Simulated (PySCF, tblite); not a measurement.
# C8H14BCl: geometry, infrared bands and NMR shifts

Wanted: the infrared bands and NMR shifts of C8H14BCl (`CC(C)CB[C@@H]1C/C1=C\Cl`), by calculation.

Programs: tblite 0.8.0 and PySCF 2.14.0, with density-fitted response routines of our own. Each step states its level of theory. These are calculated values for one molecule in the gas phase, unless marked as measured. Atoms are numbered from 0 throughout.

## 1. Starting geometry

24 atoms, charge 0, multiplicity 1; geometry from: force field or distance geometry start.

Bonds of the start (Å): C0–C1 1.48, C1–C2 1.52, C1–C3 1.52, C3–B4 1.59, B4–C5 1.55, C5–C6 1.51, C6–C7 1.46, C7–C8 1.35, C8–Cl9 1.75, C7–C5 1.50, C0–H10 1.10, C0–H11 1.13, C0–H12 1.12, C1–H13 1.13, C2–H14 1.10, C2–H15 1.11, C2–H16 1.13, C3–H17 1.11, C3–H18 1.10, B4–H19 1.18, C5–H20 1.10, C6–H21 1.11, C6–H22 1.09, C8–H23 1.10.

## 2. Geometry optimisation with GFN2-xTB

Job settings and geometry (Å):

```
{"job": {"kind": "relax", "xc": "GFN2-xTB", "basis": "xTB"}, "charge": 0, "multiplicity": 1}
C     -2.329400     1.089300    -0.083400
C     -1.823300    -0.272300     0.205100
C     -2.901700    -1.342600     0.163100
C     -0.642200    -0.674000    -0.669800
B      0.484500     0.400600    -0.355200
C      1.580400     0.014600     0.674300
C      2.528900     1.033100     1.260900
C      2.979500     0.172700     0.170600
C      3.851100    -0.313300    -0.742700
Cl     5.435500     0.421000    -0.754400
H     -1.586900     1.766000    -0.543000
H     -2.661800     1.591200     0.872000
H     -3.195800     1.009900    -0.792400
H     -1.410000    -0.291700     1.257600
H     -2.488800    -2.340300    -0.047400
H     -3.655400    -1.046000    -0.596100
H     -3.408900    -1.316700     1.174300
H     -0.240300    -1.677700    -0.409500
H     -0.906500    -0.628300    -1.733100
H      0.411700     1.463100    -0.863600
H      1.302600    -0.812100     1.345800
H      2.895100     0.825400     2.285200
H      2.217500     2.069300     1.121000
H      3.552200    -1.121300    -1.431500
```

On the command line:

```console
> OMP_NUM_THREADS=1 python probes_run.py task.json out
```

The driver reads the jobs from task.json and runs them one after another.

Output:

```text
step      E/eV     max force
  0    -815.23770    2.717
  1    -815.49959    2.876
  2    -815.60697    0.982
  3    -815.68187    0.582
  4    -815.74719    0.398
  5    -815.76595    0.353
  6    -815.79549    0.328
  7    -815.80807    0.265
  8    -815.81925    0.257
  9    -815.82731    0.226
 10    -815.83830    0.228
 11    -815.84931    0.232
 12    -815.85872    0.174
 13    -815.86570    0.183
 14    -815.87346    0.203
 15    -815.88518    0.335
 16    -815.89987    0.349
 17    -815.91247    0.245
 18    -815.92173    0.201
 19    -815.93012    0.192
 20    -815.93884    0.232
 21    -815.94698    0.185
 22    -815.95306    0.165
 23    -815.95752    0.185
 24    -815.96178    0.176
 25    -815.96625    0.159
 26    -815.97038    0.134
 27    -815.97480    0.161
 28    -815.98102    0.254
 29    -815.98964    0.326
 30    -815.99936    0.282
 31    -816.00561    0.236
 32    -816.00904    0.204
 33    -816.01432    0.123
 34    -816.01800    0.106
 35    -816.02211    0.090
 36    -816.02506    0.123
 37    -816.02704    0.100
 38    -816.02854    0.068
 39    -816.03014    0.070
 40    -816.03160    0.086
 41    -816.03300    0.099
 42    -816.03446    0.071
 43    -816.03595    0.069
 44    -816.03733    0.073
 45    -816.03857    0.081
 46    -816.03979    0.078
 47    -816.04096    0.061
 48    -816.04187    0.065
 49    -816.04247    0.046
 50    -816.04289    0.051
 51    -816.04324    0.039
 52    -816.04356    0.033
 53    -816.04376    0.030
 54    -816.04396    0.028
 55    -816.04416    0.027
 56    -816.04438    0.031
 57    -816.04460    0.031
 58    -816.04481    0.026
 59    -816.04498    0.025
 60    -816.04513    0.026
 61    -816.04529    0.025
 62    -816.04543    0.021
 63    -816.04554    0.023
 64    -816.04563    0.021
 65    -816.04572    0.016
 66    -816.04582    0.018
 67    -816.04590    0.021
 68    -816.04599    0.029
 69    -816.04610    0.031
 70    -816.04627    0.027
 71    -816.04649    0.028
 72    -816.04669    0.030
 73    -816.04688    0.030
 74    -816.04709    0.033
 75    -816.04737    0.032
 76    -816.04768    0.034
 77    -816.04790    0.029
 78    -816.04804    0.019
 79    -816.04813    0.017
 80    -816.04825    0.022
 81    -816.04837    0.022
 82    -816.04848    0.023
 83    -816.04858    0.023
 84    -816.04872    0.025
 85    -816.04893    0.029
 86    -816.04918    0.032
 87    -816.04944    0.034
 88    -816.04970    0.034
 89    -816.04998    0.036
 90    -816.05027    0.037
 91    -816.05052    0.028
 92    -816.05071    0.024
 93    -816.05089    0.025
 94    -816.05106    0.034
 95    -816.05123    0.030
 96    -816.05142    0.029
 97    -816.05165    0.035
 98    -816.05198    0.042
 99    -816.05249    0.052
100    -816.05291    0.045
101    -816.05331    0.039
102    -816.05368    0.040
103    -816.05404    0.039
104    -816.05443    0.045
105    -816.05480    0.059
106    -816.05521    0.040
107    -816.05561    0.036
108    -816.05596    0.037
109    -816.05625    0.065
110    -816.05677    0.065
111    -816.05748    0.098
112    -816.05833    0.074
113    -816.05890    0.064
114    -816.05936    0.056
115    -816.05995    0.046
116    -816.06064    0.045
117    -816.06106    0.037
118    -816.06139    0.034
119    -816.06170    0.033
120    -816.06203    0.032
121    -816.06237    0.046
122    -816.06281    0.052
123    -816.06336    0.061
124    -816.06411    0.051
125    -816.06463    0.049
126    -816.06524    0.060
127    -816.06586    0.059
128    -816.06643    0.049
129    -816.06679    0.036
130    -816.06699    0.033
131    -816.06716    0.024
132    -816.06723    0.012
133    -816.06728    0.010
134    -816.06731    0.012
135    -816.06734    0.012
136    -816.06738    0.015
137    -816.06742    0.016
138    -816.06747    0.016
139    -816.06753    0.019
140    -816.06761    0.020
141    -816.06772    0.020
142    -816.06782    0.018
143    -816.06789    0.016
144    -816.06797    0.017
145    -816.06805    0.021
146    -816.06815    0.019
147    -816.06824    0.022
148    -816.06836    0.028
149    -816.06855    0.031
150    -816.06875    0.050
151    -816.06907    0.043
152    -816.06940    0.040
153    -816.06994    0.041
154    -816.07020    0.054
155    -816.07077    0.059
156    -816.07136    0.040
157    -816.07166    0.047
158    -816.07198    0.042
159    -816.07236    0.047
160    -816.07249    0.066
161    -816.07285    0.037
162    -816.07298    0.032
163    -816.07313    0.030
164    -816.07325    0.020
165    -816.07331    0.039
166    -816.07338    0.017
167    -816.07346    0.022
168    -816.07352    0.024
169    -816.07358    0.021
170    -816.07363    0.013
171    -816.07368    0.018
172    -816.07373    0.025
173    -816.07379    0.020
174    -816.07387    0.017
175    -816.07396    0.021
176    -816.07408    0.032
177    -816.07427    0.049
178    -816.07457    0.051
179    -816.07493    0.045
180    -816.07522    0.035
181    -816.07546    0.030
182    -816.07559    0.023
183    -816.07570    0.021
184    -816.07580    0.021
185    -816.07591    0.029
186    -816.07605    0.028
187    -816.07623    0.030
188    -816.07645    0.029
189    -816.07667    0.040
190    -816.07691    0.054
191    -816.07722    0.050
192    -816.07759    0.053
193    -816.07808    0.050
194    -816.07859    0.054
195    -816.07929    0.075
196    -816.07996    0.081
197    -816.08065    0.046
198    -816.08117    0.048
199    -816.08174    0.047
200    -816.08190    0.045
201    -816.08231    0.034
202    -816.08252    0.028
203    -816.08286    0.032
204    -816.08312    0.044
205    -816.08348    0.035
206    -816.08385    0.051
207    -816.08425    0.049
208    -816.08462    0.041
209    -816.08499    0.033
210    -816.08530    0.051
211    -816.08564    0.046
212    -816.08607    0.042
213    -816.08660    0.042
214    -816.08698    0.040
215    -816.08728    0.030
216    -816.08750    0.029
217    -816.08771    0.028
218    -816.08790    0.028
219    -816.08807    0.030
220    -816.08824    0.028
221    -816.08845    0.036
222    -816.08863    0.027
223    -816.08876    0.022
224    -816.08885    0.026
225    -816.08895    0.021
226    -816.08907    0.023
227    -816.08915    0.017
228    -816.08922    0.013
229    -816.08926    0.012
230    -816.08930    0.012
231    -816.08935    0.014
232    -816.08941    0.015
233    -816.08946    0.017
234    -816.08952    0.017
235    -816.08957    0.015
236    -816.08963    0.014
237    -816.08969    0.016
238    -816.08975    0.019
239    -816.08980    0.017
240    -816.08984    0.015
241    -816.08989    0.017
242    -816.08995    0.014
243    -816.09000    0.018
244    -816.09007    0.020
245    -816.09013    0.022
246    -816.09021    0.018
247    -816.09027    0.022
248    -816.09033    0.023
249    -816.09038    0.021
250    -816.09043    0.018
251    -816.09049    0.016
252    -816.09057    0.018
253    -816.09066    0.020
254    -816.09078    0.019
255    -816.09092    0.022
256    -816.09104    0.020
257    -816.09112    0.015
258    -816.09115    0.027
259    -816.09119    0.013
260    -816.09120    0.007
```

Along the way: (not every step is listed)

```tsv
step	energy from step 0 (eV)	largest force (eV/Å)
0	0.0000	2.7166
1	-0.2619	2.8756
2	-0.3693	0.9817
3	-0.4442	0.5817
4	-0.5095	0.3984
5	-0.5282	0.3527
6	-0.5578	0.3279
7	-0.5704	0.2646
8	-0.5815	0.2567
32	-0.7713	0.2040
56	-0.8067	0.0309
80	-0.8106	0.0218
104	-0.8167	0.0455
128	-0.8287	0.0488
152	-0.8317	0.0395
176	-0.8364	0.0324
200	-0.8442	0.0452
224	-0.8511	0.0263
248	-0.8526	0.0229
255	-0.8532	0.0222
256	-0.8533	0.0200
257	-0.8534	0.0145
258	-0.8534	0.0270
259	-0.8535	0.0127
260	-0.8535	0.0071
```

Distances of close pairs at the start and the end, largest changes first:

```tsv
bond	before (Å)	after (Å)	change (Å)
C7–C8	1.353	1.305	-0.048
C0–C1	1.481	1.527	+0.046
C2–H16	1.132	1.088	-0.043
C0–H11	1.129	1.088	-0.041
C1–H13	1.131	1.095	-0.036
C0–H12	1.122	1.088	-0.034
C5–C6	1.510	1.539	+0.028
C6–H21	1.107	1.081	-0.026
```

The final coordinates are the input of the step that follows.

## 3. Harmonic vibrations with GFN2-xTB

Job settings and geometry (Å):

```
{"job": {"kind": "ir", "xc": "GFN2-xTB", "basis": "xTB"}, "charge": 0, "multiplicity": 1}
C     -2.091748     0.825259     0.805930
C     -1.669587    -0.547435     0.287354
C     -2.901818    -1.424603     0.070049
C     -0.874236    -0.401146    -1.016104
B      0.542382     0.285882    -0.968011
C      1.371819     0.441103     0.331168
C      2.369987     1.604051     0.466783
C      2.840998     0.249213     0.256459
C      3.816996    -0.603467     0.102693
Cl     5.483764    -0.109815     0.131694
H     -1.224965     1.464621     0.952599
H     -2.620846     0.733850     1.752352
H     -2.753677     1.308919     0.090169
H     -1.036133    -1.030347     1.039201
H     -2.614025    -2.421160    -0.258979
H     -3.549229    -0.987465    -0.687946
H     -3.472694    -1.521059     0.991421
H     -0.697535    -1.404311    -1.424233
H     -1.515621     0.088112    -1.755047
H      1.020464     0.654792    -1.974365
H      0.942357     0.117229     1.274107
H      2.494960     2.053686     1.442066
H      2.440203     2.306311    -0.351529
H      3.686449    -1.662457    -0.049881
```

Output:

```text
mode    cm-1     km/mol
  1      20.9      0.27
  2      43.5      0.59
  3      82.3      0.37
  4     101.2      0.21
  5     127.0      0.46
  6     155.4      1.26
  7     205.8      0.02
  8     224.3      0.35
  9     234.9      0.10
 10     283.2      0.86
 11     295.4      0.60
 12     358.4      0.09
 13     368.6      0.62
 14     418.4      2.52
 15     442.7      2.12
 16     528.6      0.97
 17     617.0      6.48
 18     727.7     12.93
 19     747.8     13.12
 20     791.2     83.86
 21     795.0      8.54
 22     837.1     22.92
 23     864.0     16.94
 24     930.2     10.47
 25     948.0      1.01
 26     964.1      2.90
 27     985.8      1.74
 28     997.8      2.28
 29    1013.7     50.88
 30    1036.5      3.76
 31    1044.2     17.20
 32    1047.3     28.51
 33    1097.7      3.46
 34    1123.7     47.55
 35    1142.2      0.78
 36    1174.2     89.51
 37    1189.0     25.19
 38    1212.8      4.38
 39    1214.8     30.61
 40    1274.3     20.83
 41    1298.3    230.05
 42    1332.2      8.49
 43    1349.4     27.69
 44    1409.8      4.55
 45    1422.7      1.74
 46    1426.3      6.26
 47    1454.4      8.34
 48    1498.5      0.34
 49    1501.4      1.22
 50    1509.3      2.02
 51    1511.2      2.50
 52    1863.3      3.78
 53    2615.3    123.48
 54    2914.3     25.30
 55    2929.9     50.81
 56    2961.5     39.65
 57    3017.9     32.77
 58    3021.8      7.43
 59    3023.5     16.05
 60    3027.0     97.54
 61    3030.8     45.09
 62    3033.7     67.03
 63    3044.1     32.90
 64    3066.6     16.14
 65    3076.0      6.08
 66    3076.5     17.29
```

The strongest bands and the atoms that carry them (share of the mass-weighted mode):

```tsv
cm⁻¹	km/mol	atoms
791	83.9	B4 26 %, H19 21 %, C3 18 %, H17 11 %
1014	50.9	C7 32 %, C6 22 %, C5 16 %
1174	89.5	H20 30 %, B4 20 %
1298	230.1	C5 35 %, H20 26 %, B4 14 %
2615	123.5	H19 92 %
2930	50.8	H13 89 %
3027	97.5	H12 35 %, H11 25 %, H15 22 %
3034	67.0	H16 40 %, H15 20 %, H11 15 %, H14 13 %
```

## 4. Shielding tensors: PBE0/pcSseg-1

The job, as its differences from that of step 3:

```diff
@@ -1,2 +1,2 @@
-{"job": {"kind": "ir", "xc": "GFN2-xTB", "basis": "xTB"}, "charge": 0, "multiplicity": 1}
+{"job": {"kind": "nmr", "xc": "PBE0", "basis": "pcSseg-1"}, "charge": 0, "multiplicity": 1}
 C     -2.091748     0.825259     0.805930
```

Level: GIAO PBE0/pcSseg-1 NMR shielding, non-relativistic, gas phase.

Output:

```text
coarse grid: 20080 points
cycle   1  E = -797.5065823796  dE =  1.205e+00  |g| = 4.834e-01  |ddm| = 4.326e+00
cycle   2  E = -797.4941088723  dE =  1.247e-02  |g| = 5.443e-01  |ddm| = 9.979e-01
cycle   3  E = -797.5700135650  dE = -7.590e-02  |g| = 9.635e-02  |ddm| = 5.941e-01
cycle   4  E = -797.5719067647  dE = -1.893e-03  |g| = 4.442e-02  |ddm| = 1.270e-01
cycle   5  E = -797.5723698228  dE = -4.631e-04  |g| = 1.104e-02  |ddm| = 4.526e-02
cycle   6  E = -797.5723985737  dE = -2.875e-05  |g| = 2.865e-03  |ddm| = 1.400e-02
cycle   7  E = -797.5724003562  dE = -1.782e-06  |g| = 8.181e-04  |ddm| = 3.377e-03
final grid: 187832 points
cycle   8  E = -797.6317436294  dE = -8.329e-05  |g| = 1.071e-02  |ddm| = 5.493e-02
cycle   9  E = -797.6317334557  dE =  1.017e-05  |g| = 1.231e-02  |ddm| = 2.111e-02
cycle  10  E = -797.6317728845  dE = -3.943e-05  |g| = 1.562e-03  |ddm| = 1.243e-02
cycle  11  E = -797.6317733993  dE = -5.148e-07  |g| = 5.369e-04  |ddm| = 1.941e-03
cycle  12  E = -797.6317734661  dE = -6.675e-08  |g| = 1.429e-04  |ddm| = 5.437e-04
cycle  13  E = -797.6317734706  dE = -4.484e-09  |g| = 4.394e-05  |ddm| = 1.807e-04
cycle  14  E = -797.6317734710  dE = -4.488e-10  |g| = 9.744e-06  |ddm| = 5.313e-05
converged SCF energy = -797.6317734710

GIAO shielding tensors (ppm)
atom      isotropic    diamagn.    paramagn.     s11        s22        s33       span
  0 C      160.371     249.773     -89.403    144.572    150.623    185.918     41.346
  1 C      157.107     245.565     -88.458    152.799    158.351    160.170      7.371
  2 C      158.712     246.041     -87.329    140.816    148.606    186.714     45.898
  3 C      142.637     253.611    -110.974    111.677    147.202    169.032     57.356
  4 B       16.014     191.009    -174.995    -61.899     -3.276    113.217    175.116
  5 C      163.095     246.755     -83.661    114.942    170.765    203.576     88.633
  6 C      170.381     254.819     -84.438    145.195    167.574    198.373     53.179
  7 C       49.632     263.608    -213.976    -31.160      9.821    170.234    201.393
  8 C       66.463     246.613    -180.150    -16.728     98.009    118.110    134.838
  9 Cl     737.079    1142.339    -405.261    525.578    698.725    986.933    461.355
 10 H       30.489      33.423      -2.934     24.679     30.665     36.121     11.442
 11 H       30.583      31.277      -0.693     26.611     27.780     37.360     10.749
 12 H       31.151      32.072      -0.921     28.207     28.945     36.301      8.094
 13 H       29.549      34.836      -5.287     25.367     28.963     34.318      8.950
 14 H       30.529      29.763       0.766     26.353     28.137     37.097     10.743
 15 H       30.921      29.847       1.073     27.739     28.875     36.148      8.409
 16 H       30.503      28.989       1.514     26.120     28.046     37.342     11.221
 17 H       30.548      33.538      -2.990     26.973     28.722     35.949      8.976
 18 H       30.056      33.795      -3.739     26.641     29.308     34.219      7.578
 19 H       25.030      32.052      -7.022     19.496     26.476     29.119      9.623
 20 H       29.484      33.966      -4.482     23.251     29.085     36.116     12.865
 21 H       29.755      30.608      -0.853     25.053     26.466     37.746     12.692
 22 H       29.955      30.954      -0.999     25.608     26.320     37.936     12.328
 23 H       25.331      30.072      -4.740     19.441     28.067     28.486      9.045
```

Run time: 2.9 min. Hardware: 1 thread of Intel Xeon at 2.50GHz, shared host; peak memory 1.2 GiB.

The references, computed at this level on geometries of the same kind, shield at (ppm): 1H TMS 31.72, 13C TMS 186.9, 11B BF3·OEt2 100.1, 35Cl HCl 950. Their shielding less the atom's gives the shift. The references are single molecules in the gas phase. Atoms listed in one row are averaged.

```tsv
atoms	environment	σ (ppm)	δ (ppm)	δ scaled to CDCl3
C7	fully substituted alkene carbon	49.6	137.3	132.1
C8	alkene CH	66.5	120.5	115.7
C3	sp3 CH2 bonded to B	142.6	44.3	41.3
C1	sp3 CH	157.1	29.8	27.2
C2	methyl carbon	158.7	28.2	25.6
C0	methyl carbon	160.4	26.6	24.0
C5	three-membered-ring carbon	163.1	23.8	21.3
C6	three-membered-ring carbon	170.4	16.5	14.2
H19	hydrogen on a boron bonded to 2 C	25.03	6.69	–
H23	hydrogen on an alkene CH	25.33	6.39	6.13
H20	hydrogen on a three-membered-ring carbon	29.48	2.23	2.21
H13	hydrogen on an sp3 CH	29.55	2.17	2.15
H21	hydrogen on a three-membered-ring carbon	29.76	1.96	1.95
H22	hydrogen on a three-membered-ring carbon	29.95	1.76	1.77
H18	hydrogen on an sp3 CH2 bonded to B	30.06	1.66	1.67
H17	hydrogen on an sp3 CH2 bonded to B	30.55	1.17	1.21
H14, H15, H16	hydrogen on a methyl carbon	30.65	1.07	1.11
H10, H11, H12	hydrogen on a methyl carbon	30.74	0.98	1.03
B4	boron bonded to 2 C, H	16.0	84.1	–
Cl9	chlorine bonded to C	737	213	–
```

The scaled column applies a straight-line fit of computed shieldings to shifts measured in CDCl3, with any fitted terms for Cl, Br or S neighbours (root-mean-square error 0.16 ppm for H, 1.9 ppm for C).

The run also stored atomic charges by several schemes (e):

```tsv
atoms	Mulliken	IAO	Hirshfeld	ESP fit
C0	-0.22	-0.42	-0.12	-0.57
C1	-0.40	-0.08	-0.02	0.69
C2	-0.20	-0.41	-0.12	-0.59
C3	-0.40	-0.40	-0.14	-0.72
B4	0.44	0.17	0.17	0.51
C5	-0.44	-0.27	-0.10	-0.35
C6	-0.11	-0.27	-0.07	-0.33
C7	-0.03	0.02	-0.01	0.23
C8	-0.16	-0.19	-0.04	-0.38
Cl9	-0.10	-0.04	-0.06	-0.06
```

Mayer bond orders: C0–C1 1.03, C1–C2 1.04, C1–C3 1.01, C3–B4 1.02, B4–C5 0.96, C5–C6 0.95, C6–C7 0.97, C7–C8 1.83, C8–Cl9 1.06, C7–C5 0.88.

Ring of atoms C5, C6, C7: NICS(0) -32.5, NICS(1) -6.9, NICS(1)zz -18.9 ppm.

In rings of three or four atoms NICS is ruled by the nearby σ bonds, so it says little on aromaticity.

## 5. Results

```
                                   quantity                                                           value
  strongest single infrared mode (GFN2-xTB)                                           1298 cm⁻¹, 230 km/mol
               zero-point energy (GFN2-xTB)                                                  124.5 kcal/mol
     13C shifts against TMS (PBE0/pcSseg-1)            137.3, 120.5, 44.3, 29.8, 28.2, 26.6, 23.8, 16.5 ppm
      1H shifts against TMS (PBE0/pcSseg-1)  6.69, 6.39, 2.23, 2.17, 1.96, 1.76, 1.66, 1.17, 1.07, 0.98 ppm
11B shifts against BF3·OEt2 (PBE0/pcSseg-1)                                                        84.1 ppm
    35Cl shifts against HCl (PBE0/pcSseg-1)                                                         213 ppm
```

In words: The optimisation took 260 steps and gained 0.853 eV; among the bonded pairs, C7–C8 (with another pair as far) changed most, from 1.353 to 1.305 Å. No mode is imaginary among the 66: a minimum at this level. Unscaled tight-binding wavenumbers are off by several per cent, some by more. Its intensities can rank the bands wrongly. At PBE0/pcSseg-1: The widest tensor belongs to Cl9: span 461 ppm, with a paramagnetic part of -405 ppm.
